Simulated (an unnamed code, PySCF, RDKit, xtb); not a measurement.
**Si2HClF: from the formula to a structure**

Task: start from the formula Si2HClF (odd number of electrons), draw up candidate structures, narrow them down in stages, and characterise the one that lies lowest at 298.15 K.

Plan: many cheap relaxations first (GFN2-xTB), then density-functional screening, relaxation at B3LYP-D3(BJ)/6-311G**, vibrations and a final energy. The numbers are computed, not measured.

6 further runs of the same task are left out: 6 set aside as unsound or not needed.

**1. Drawing up candidates**

A program enumerates the bonding patterns with one Lewis structure each (two rings at most, one unusual centre or charged pair), with their diastereomers. O–O, O–halogen and N–halogen bonds and N–N–N chains are not drawn. That gives 5 candidates.

| label | SMILES | spin |
| --- | --- | --- |
| c126 | F/[Si]=[SiH]/Cl | doublet |
| c290 | F[Si](=[SiH])Cl | doublet |
| c374 | F/[SiH]=[Si]\Cl | doublet |
| c548 | F/[SiH]=[Si]/Cl | doublet |
| c676 | F/[Si]=[SiH]\Cl | doublet |

Candidates are built by distance geometry, with a force field where one applies, in up to four conformers (letters a to d). 6 starts with atoms placed at random are added, to find patterns that the rules miss.

**2. First filter: tight binding**

All 16 starts are relaxed the same way. One of them, c167 (atoms placed at random), in full:

File start.xyz:

```xyz
5
c167
Cl    -0.212510     1.013480     0.163040
F     -0.904360    -0.526670    -1.308090
Si    -0.217080    -1.524250     1.254020
Si     2.021490     0.399300    -0.229640
H     -1.384380    -0.071260     1.322210
```

Launch:

```
$ xtb start.xyz --gfn 2 --opt --uhf 1
```

Log, shortened:

```text
* xtb version 6.7.1
[...]
          :  # basis functions                  35          :
[...]
          :  # electrons                        23          :
[...]
          :  Hamiltonian                  GFN2-xTB          :
[...]
          :  net charge                          0          :
          :  unpaired electrons                  1          :
[...]
   *** convergence criteria satisfied after 146 iterations ***
[...]
   *** GEOMETRY OPTIMIZATION CONVERGED AFTER 42 ITERATIONS ***
[...]
   *** convergence criteria satisfied after 3 iterations ***
[...]
         ::                     SUMMARY                     ::
         :::::::::::::::::::::::::::::::::::::::::::::::::::::
         :: total energy             -13.280007329684 Eh    ::
         :: gradient norm              0.000270767934 Eh/a0 ::
         :: HOMO-LUMO gap              1.456064706508 eV    ::
         ::.................................................::
         :: SCC energy               -13.311660640947 Eh    ::
         :: -> isotropic ES            0.035667728261 Eh    ::
         :: -> anisotropic ES         -0.015505928787 Eh    ::
         :: -> anisotropic XC         -0.018100982641 Eh    ::
         :: -> dispersion             -0.004014923021 Eh    ::
         :: repulsion energy           0.031653311263 Eh    ::
         :: add. restraining           0.000000000000 Eh    ::
         :: total charge               0.000000000000 e     ::
         :::::::::::::::::::::::::::::::::::::::::::::::::::::
[...]
        12        1.0000           -0.2912555              -7.9255 (HOMO)
        13                         -0.2377461              -6.4694 (LUMO)
[...]
     #   Z          covCN         q      C6AA      α(0)
     1  17 Cl       0.802    -0.381   111.401    16.146
     2   9 F        0.704    -0.310    12.453     4.167
     3  14 Si       2.584     0.398   179.882    29.434
     4  14 Si       1.757     0.343   187.081    29.070
     5   1 H        0.916    -0.049     4.080     3.159
[...]
     #   Z sym  total        # sym  WBO       # sym  WBO       # sym  WBO
 ---------------------------------------------------------------------------
     1  17 Cl   1.050 --     4 Si   1.006
     2   9 F    1.148 --     3 Si   1.085
     3  14 Si   3.594 --     4 Si   1.591     2 F    1.085     5 H    0.878
     4  14 Si   2.715 --     3 Si   1.591     1 Cl   1.006
     5   1 H    0.998 --     3 Si   0.878
 ---------------------------------------------------------------------------
[...]
molecular dipole:
                 x           y           z       tot (Debye)
 q only:        0.891      -1.850       1.152
   full:        0.316      -0.823       0.523       2.605
molecular quadrupole (traceless):
[...]
          | TOTAL ENERGY              -13.280007329684 Eh   |
          | GRADIENT NORM               0.000270767934 Eh/α |
          | HOMO-LUMO GAP               1.456064706508 eV   |
           -------------------------------------------------
[...]
```

**3. What the search left**

16 of the 16 relaxations converged; 7 ended on a minimum already found. 9 distinct structures remain:

```csv
label,start,SMILES after,spin,energy (kcal/mol),note
c210,random and drawn,F[SiH][Si]Cl,doublet,0.0,
c126b,drawn and random,F/[Si]=[SiH]/Cl,doublet,2.1,
c167,random and drawn,F[SiH][Si]Cl,doublet,8.5,
c676a,drawn,F/[Si]=[SiH]\Cl,doublet,11.2,
c676b,drawn,F/[Si]=[SiH]\Cl,doublet,11.2,
c290b,drawn and random,F[Si](=[SiH])Cl,doublet,15.9,
c290a,drawn,F[Si](=[SiH])Cl,doublet,16.2,
c056,random,[F][Si]([SiH])[Cl] ‡,doublet,24.4,
c856,random,Cl.F[Si][Si],doublet,68.7,fell apart
```

‡ marks the bonded skeleton alone, with all bonds drawn single: no Lewis structure was assigned that passes a check against the bond lengths.

GFN2-xTB has no spin polarisation, so it can't rank spin states and is rough for open shells.

**4. Single points on the low minima**

A choice of the minima (the low ones first, few conformers of a pattern, up to a cap) and the lowest that fell apart get a single point at r2SCAN-D4/def2-SVP on the tight-binding geometry, and one at HF/STO-3G for comparison. The first, c210:

File input.yaml:

```yaml
crystal:
  periodic: [false, false, false]
  atoms:
    - {symbol: Cl, position_ang: [0.506079, 2.922198, -0.805761]}
    - {symbol: F, position_ang: [0.136020, -1.739414, 0.272140]}
    - {symbol: Si, position_ang: [0.369527, -0.188643, 0.725710]}
    - {symbol: Si, position_ang: [0.220183, 0.865173, -1.220693]}
    - {symbol: H, position_ang: [0.533291, -0.492515, 2.163103]}
basis:
  gaussian: {orbitals: def2-SVP}
magnetization: {spin_polarized: true, initial_magnetization: 1}
hamiltonian: {xc: {name: r2SCAN}, dispersion: d4}
scf: {lower_state_search: off}
output: {orbitals: {seedname: orbitals}}
```

Launch:

```
$ dft run input.yaml --threads 2 --pin off --max-ram 4350MiB --events-out events.jsonl --progress --plain --runs-dir runs
```

Log, shortened:

```text
Warning: RAYON_NUM_THREADS=2 ignored (pool sized by the plan → 2); use --threads N
Functional definition: r2SCAN
  name "r2SCAN"
[...]
793 factors; their error is unknown
[...]
mean field -30996.66431315 eV, -1139.1064032146 hartree, gradient 6.6e-6 eV, S^2 0.759112; 0 other end points of the search recorded, 0 dependent functions left out
reference -30996.66432251 eV, -1139.1064035585 hartree; 28, 27 occupied and 45, 46 virtual orbitals, 793 factors
Total energy: -30996.69726326 eV, -1139.1076141089 hartree
Checks for a lower state left out: stability, starts, cluster_reference, orbital_swaps, neighbouring_geometries, increment
```

Run time: 1.9 s. Hardware: 2 threads of Intel Xeon Platinum 8259CL at 2.50GHz (Skylake/Cascade Lake), shared host.

Relative energies in kcal/mol, each column from its lowest structure that stays in one piece:

```
label           SMILES     spin  GFN2-xTB  HF/STO-3G  r2SCAN-D4/def2-SVP
c290a  F[Si](=[SiH])Cl  doublet      16.2       13.6                 0.0
c290b  F[Si](=[SiH])Cl  doublet      15.9       14.4                 0.4
c676a  F/[Si]=[SiH]\Cl  doublet      11.2        1.1                 2.5
c126b  F/[Si]=[SiH]/Cl  doublet       2.1        0.0                 3.4
 c210     F[SiH][Si]Cl  doublet       0.0        8.1                 4.2
c676b  F/[Si]=[SiH]\Cl  doublet      11.2        0.6                 6.4
 c167     F[SiH][Si]Cl  doublet       8.5       13.2                 9.7
 c856     Cl.F[Si][Si]  doublet      68.7       88.3                65.0
```

Measured from c290a, GFN2-xTB misplaces c210 by 20 kcal/mol against r2SCAN-D4/def2-SVP, so minima dropped on its energies alone could hide the lowest isomer.

**5. Third filter: density-functional geometries**

6 candidates are relaxed at B3LYP-D3(BJ)/6-311G** (chosen among the lowest in one piece). The first, c290a:

File input.yaml:

```yaml
crystal:
  periodic: [false, false, false]
  atoms:
    - {symbol: Cl, position_ang: [0.784256, 1.859211, -0.516623]}
    - {symbol: F, position_ang: [-1.543332, 0.278593, -0.577707]}
    - {symbol: Si, position_ang: [-0.019225, 0.072036, -1.129067]}
    - {symbol: Si, position_ang: [-0.027887, -1.998846, -1.898277]}
    - {symbol: H, position_ang: [1.296030, -1.990905, -2.625461]}
basis:
  gaussian: {orbitals: 6-311G_st__st_-spherical.json}
magnetization: {spin_polarized: true, initial_magnetization: 1}
hamiltonian: {xc: {name: B3LYP}, dispersion: d3bj}
relax: {f_tol: 0.003}
```

The basis set 6-311G** is read from a file made from the Basis Set Exchange's data (not shown).

Launch:

```
$ dft run input.yaml --threads 2 --pin off --max-ram 4350MiB --events-out events.jsonl --progress --plain --runs-dir runs
```

Log, shortened:

```text
Warning: RAYON_NUM_THREADS=2 ignored (pool sized by the plan → 2); use --threads N
[...]
Functional definition: B3LYP
  name "B3LYP"
[...]
929 factors; integrals over basis functions are off by at most 3.6e-4 eV
[...]
mean field -31013.97253296 eV, -1139.7424685607 hartree, gradient 2.9e-5 eV, S^2 0.753913; 2 other end points of the search recorded, 0 dependent functions left out
[...]
reference -31013.97277705 eV, -1139.7424775309 hartree; 28, 27 occupied and 74, 75 virtual orbitals, 929 factors
relax step   1: F+E_penalty+E_count = -31014.25407931 eV  Δ(F+E_penalty+E_count) = +0.000e0 eV  max|allowed force component| = 1.150e0 eV/Å  Δτ_max = 0.0000 Å  (42 SCF iters, accepted)
[...]
relax step   4: F+E_penalty+E_count = -31014.54208862 eV  Δ(F+E_penalty+E_count) = -3.216e-2 eV  max|allowed force component| = 4.379e-1 eV/Å  Δτ_max = 0.1737 Å  (34 SCF iters, accepted)
[...]
929 factors; integrals over basis functions are off by at most 2.8e-4 eV
mean field -31014.27730299 eV, -1139.7536686527 hartree, gradient 2.3e-5 eV, S^2 0.753316; 1 other end points of the search recorded, 0 dependent functions left out
[...]
reference -31014.27754083 eV, -1139.7536773933 hartree; 28, 27 occupied and 74, 75 virtual orbitals, 929 factors
Total energy: -31014.56578875 eV, -1139.7642703089 hartree
Atom 0 at     1.010053     1.535796    -0.819465 Å, force    -0.000014    -0.000144    -0.000093 eV/Å
Atom 1 at    -1.659131     0.427210    -0.417276 Å, force     0.000286    -0.000063    -0.000184 eV/Å
Atom 2 at    -0.275820    -0.058027    -1.093353 Å, force    -0.000369    -0.000262     0.000150 eV/Å
Atom 3 at    -0.000182    -2.106160    -2.088415 Å, force     0.001898     0.001221    -0.000124 eV/Å
Atom 4 at     1.414922    -1.578729    -2.328625 Å, force    -0.001800    -0.000752     0.000252 eV/Å
Dipole moment:     0.073592    -0.107363    -0.072007 e Å
```

It took 48 s on 2 threads of Intel Xeon Platinum 8259CL at 2.50GHz (Skylake/Cascade Lake), shared host.

Energy change by step (eV): 0.0000, -0.1879, -0.2559, -0.2880, -0.3029, -0.3103, -0.3108, -0.3113, -0.3111, -0.3115, -0.3113, -0.3115, -0.3115.

After the run. Bond lengths: Cl1–Si3 2.066 Å, F2–Si3 1.614 Å, Si3–Si4 2.294 Å, Si4–H5 1.529 Å. Angles: Cl1–Si3–F2 104.2°, Cl1–Si3–Si4 132.2°, F2–Si3–Si4 123.6°, Si3–Si4–H5 82.6°.

**6. The relaxed candidates**

```
label     spin  r2SCAN-D4/def2-SVP (kcal/mol)  B3LYP-D3(BJ)/6-311G**, relaxed (kcal/mol)  time                   note
c290b  doublet                            0.4                                        0.0  40 s  same minimum as c290a
c290a  doublet                            0.0                                        0.0  48 s                       
 c210  doublet                            4.2                                        0.7  38 s                       
c676b  doublet                            6.4                                        1.8  63 s  same minimum as c676a
c676a  doublet                            2.5                                        1.8  71 s                       
c126b  doublet                            3.4                                        1.8  73 s
```

c290b: Bond lengths: Cl1–Si3 2.066 Å, F2–Si3 1.614 Å, Si3–Si4 2.294 Å, Si4–H5 1.529 Å. Angles: Cl1–Si3–F2 104.2°, Cl1–Si3–Si4 132.2°, F2–Si3–Si4 123.6°, Si3–Si4–H5 82.6°.

c290a: Bond lengths: Cl1–Si3 2.066 Å, F2–Si3 1.614 Å, Si3–Si4 2.294 Å, Si4–H5 1.529 Å. Angles: Cl1–Si3–F2 104.2°, Cl1–Si3–Si4 132.2°, F2–Si3–Si4 123.6°, Si3–Si4–H5 82.6°.

c210: Bond lengths: F2–Si3 1.623 Å, Cl1–Si4 2.164 Å, Si3–Si4 2.331 Å, Si3–H5 1.489 Å. Angles: F2–Si3–Si4 122.1°, Cl1–Si4–Si3 89.4°, F2–Si3–H5 107.1°, Si4–Si3–H5 130.8°.

c676b: Bond lengths: F2–Si3 1.639 Å, Cl1–Si4 2.081 Å, Si3–Si4 2.378 Å, Si4–H5 1.491 Å. Angles: F2–Si3–Si4 98.8°, Cl1–Si4–Si3 125.3°, Cl1–Si4–H5 106.4°, Si3–Si4–H5 121.2°.

**7. Are they minima? Harmonic frequencies**

The lowest few in one piece go on as finalists. Harmonic vibrations at B3LYP-D3(BJ)/6-311G** test each finalist and give the zero-point energy and the thermal terms. The first, c290a:

File input.yaml:

```yaml
crystal:
  periodic: [false, false, false]
  atoms:
    - symbol: Cl
      position_ang: [1.010053, 1.535796, -0.819465]
    - symbol: F
      position_ang: [-1.659131, 0.427210, -0.417276]
    - symbol: Si
      position_ang: [-0.275820, -0.058027, -1.093353]
    - symbol: Si
      position_ang: [-0.000182, -2.106160, -2.088415]
    - symbol: H
      position_ang: [1.414922, -1.578729, -2.328625]
basis:
  gaussian: {orbitals: 6-311G_st__st_-spherical.json}
magnetization: {spin_polarized: true, initial_magnetization: 1}
phonons: {}
total_charge: 0
scf: {lower_state_search: off}
hamiltonian: {xc: {name: B3LYP}, dispersion: d3bj}
```

The basis set 6-311G** is read from a file made from the Basis Set Exchange's data (not shown).

Launch:

```
$ dft run input.yaml --threads 2 --pin off --max-ram 4350MiB --events-out events.jsonl --progress --plain --runs-dir runs
```

Log, shortened:

```text
Warning: RAYON_NUM_THREADS=2 ignored (pool sized by the plan → 2); use --threads N
[... 2 set-up lines as earlier in the session ...]
[...]
928 factors; integrals over basis functions are off by at most 2.6e-4 eV
[...]
mean field -31014.27727923 eV, -1139.7536677796 hartree, gradient 3.2e-6 eV, S^2 0.753316; 0 other end points of the search recorded, 0 dependent functions left out
[...]
reference -31014.27751715 eV, -1139.7536765228 hartree; 28, 27 occupied and 74, 75 virtual orbitals, 928 factors
[...]
928 factors; integrals over basis functions are off by at most 2.6e-4 eV
mean field -31014.27729754 eV, -1139.7536684524 hartree, gradient 2.5e-6 eV, S^2 0.753317; 0 other end points of the search recorded, 0 dependent functions left out
[...]
reference -31014.27753547 eV, -1139.7536771960 hartree; 28, 27 occupied and 74, 75 virtual orbitals, 928 factors
[...]
mean field -31014.27728922 eV, -1139.7536681465 hartree, gradient 2.5e-6 eV, S^2 0.753317; 0 other end points of the search recorded, 0 dependent functions left out
[...]
reference -31014.27752714 eV, -1139.7536768901 hartree; 28, 27 occupied and 74, 75 virtual orbitals, 928 factors
Total energy: -31014.56576504 eV, -1139.7642694375 hartree
Atom 0 at     1.010053     1.535796    -0.819465 Å, force    -0.000088    -0.000185    -0.000086 eV/Å
Atom 1 at    -1.659131     0.427210    -0.417276 Å, force     0.000344     0.000037    -0.000158 eV/Å
Atom 2 at    -0.275820    -0.058027    -1.093353 Å, force    -0.000397    -0.000342     0.000120 eV/Å
Atom 3 at    -0.000182    -2.106160    -2.088415 Å, force     0.001930     0.001232    -0.000127 eV/Å
Atom 4 at     1.414922    -1.578729    -2.328625 Å, force    -0.001789    -0.000743     0.000251 eV/Å
Dipole moment:     0.073593    -0.107368    -0.072011 e Å
Vibrations: 67.73 129.69 240.57 244.72 350.88 550.10 669.34 876.28 2025.75 cm⁻¹, zero-point energy 0.319573 eV
Checks for a lower state left out: stability, starts, cluster_reference, orbital_swaps, neighbouring_geometries, increment
```

It took 63 s on 2 threads of Intel Xeon Platinum 8259CL at 2.50GHz (Skylake/Cascade Lake), shared host.

**8. Thermal terms of the finalists**

At 298.15 K and 1 atm, ideal gas, rigid rotor and harmonic oscillator:

```csv
label,SMILES,spin,point group,lowest mode (cm⁻¹),zero-point (kcal/mol),G − E (kcal/mol)
c290a,[F][Si]([SiH])[Cl] ‡,doublet,Cs,68,7.4,-12.6
c210,F[SiH][Si]Cl,doublet,Cs,88,7.6,-12.5
c676a,[F][Si][SiH][Cl] ‡,doublet,C1,60,7.6,-13.2
c126b,[F][Si][SiH][Cl] ‡,doublet,C1,76,7.4,-13.2
```

Chiral structures get −RT ln 2 for their mirror image.

‡ marks the bonded skeleton alone, with all bonds drawn single: no Lewis structure was assigned that passes a check against the bond lengths.

**9. Last filter: a higher level**

Each finalist gets a single point at CCSD(T)/def2-SVP.

c290a, CCSD(T)/def2-SVP:

File input.yaml:

```yaml
crystal:
  periodic: [false, false, false]
  atoms:
    - {symbol: Cl, position_ang: [1.010053, 1.535796, -0.819465]}
    - {symbol: F, position_ang: [-1.659131, 0.427210, -0.417276]}
    - {symbol: Si, position_ang: [-0.275820, -0.058027, -1.093353]}
    - {symbol: Si, position_ang: [-0.000182, -2.106160, -2.088415]}
    - {symbol: H, position_ang: [1.414922, -1.578729, -2.328625]}
basis:
  gaussian:
    orbitals: def2-SVP
total_charge: 0
magnetization:
  spin_polarized: true
  initial_magnetization: 1
correlation:
  method: ccsd_t
  frozen_orbitals: {Si: 5, H: 0, F: 1, Cl: 5}
scf:
  omitted_lower_state_checks: [cluster_reference]
```

Launch:

```
$ dft run input.yaml --threads 2 --pin off --max-ram 4350MiB --events-out events.jsonl --progress --plain --runs-dir runs
```

Log, shortened:

```text
Warning: RAYON_NUM_THREADS=2 ignored (pool sized by the plan → 2); use --threads N
Functional definition: HF
  name "HF"
[...]
671 factors; integrals over basis functions are off by at most 9.9e-4 eV
[...]
mean field -30939.18626705 eV, -1136.9941239806 hartree, gradient 1.6e-6 eV, S^2 0.768727; 2 other end points of the search recorded, 0 dependent functions left out
16 core orbitals not correlated: weight in the atoms' cores, before any rotation towards them, 1.000 or more for the frozen orbitals, at most 0.000 for the correlated occupied ones
reference -30939.18626705 eV, -1136.9941239806 hartree; 12, 11 occupied and 45, 46 virtual orbitals, 671 factors
second order -13.01842865 eV of doubles, -0.00000000 eV of singles
cycle   1  -13.60593227 eV  change   -5.9e-1 eV  update   1.0e-1
[...]
cycle  11  -14.07449542 eV  change    3.1e-6 eV  update   2.4e-5
perturbative correction -0.37866474 eV, -0.0139156726 hartree
Total energy: -30953.63942721 eV, -1137.5252678197 hartree
Checks for a lower state left out: cluster_reference
```

Run time: 4.8 s. Hardware: 2 threads of Intel Xeon Platinum 8259CL at 2.50GHz (Skylake/Cascade Lake), shared host.

**10. c290a at MP2/def2-TZVPP**

File input.yaml:

```yaml
crystal:
  periodic: [false, false, false]
  atoms:
    - symbol: Cl
      position_ang: [1.010053, 1.535796, -0.819465]
    - symbol: F
      position_ang: [-1.659131, 0.427210, -0.417276]
    - symbol: Si
      position_ang: [-0.275820, -0.058027, -1.093353]
    - symbol: Si
      position_ang: [-0.000182, -2.106160, -2.088415]
    - symbol: H
      position_ang: [1.414922, -1.578729, -2.328625]
basis:
  gaussian:
    orbitals: def2-TZVPP
correlation:
  method: mp2
  frozen_orbitals: {Si: 5, H: 0, F: 1, Cl: 5}
magnetization:
  spin_polarized: true
  initial_magnetization: 1
```

Launch:

```
$ dft run input.yaml --threads 2 --pin off --max-ram 4350MiB --events-out events.jsonl --progress --plain --runs-dir runs
```

Log:

```text
Warning: RAYON_NUM_THREADS=2 ignored (pool sized by the plan → 2); use --threads N
[... 2 set-up lines as earlier in the session ...]
  exchange = exact_x
  correlation = 0
1031 factors; integrals over basis functions are off by at most 9.0e-4 eV
mean field evaluation 1: about -30950.8608 eV, gradient 2.0e1 eV
mean field evaluation 2: about -30950.8680 eV, gradient 2.0e1 eV
mean field evaluation 4: about -30952.7602 eV, gradient 2.0e0 eV
mean field evaluation 8: about -30952.8351 eV, gradient 2.6e-1 eV
mean field evaluation 16: about -30952.6171 eV, gradient 1.5e0 eV
mean field -30952.84196547 eV, -1137.4959616413 hartree, gradient 2.7e-6 eV, S^2 0.774760; 2 other end points of the search recorded, 0 dependent functions left out
16 core orbitals not correlated: weight in the atoms' cores, before any rotation towards them, 1.000 or more for the frozen orbitals, at most 0.000 for the correlated occupied ones
reference -30952.84196547 eV, -1137.4959616413 hartree; 12, 11 occupied and 143, 144 virtual orbitals, 1031 factors
second order -17.38714501 eV of doubles, -0.00000000 eV of singles
Total energy: -30970.22911048 eV, -1138.1349274350 hartree
```

Run time: 6.3 s. Hardware: 2 threads of Intel Xeon Platinum 8259CL at 2.50GHz (Skylake/Cascade Lake), shared host.

(Continued in part 2 of 2.)
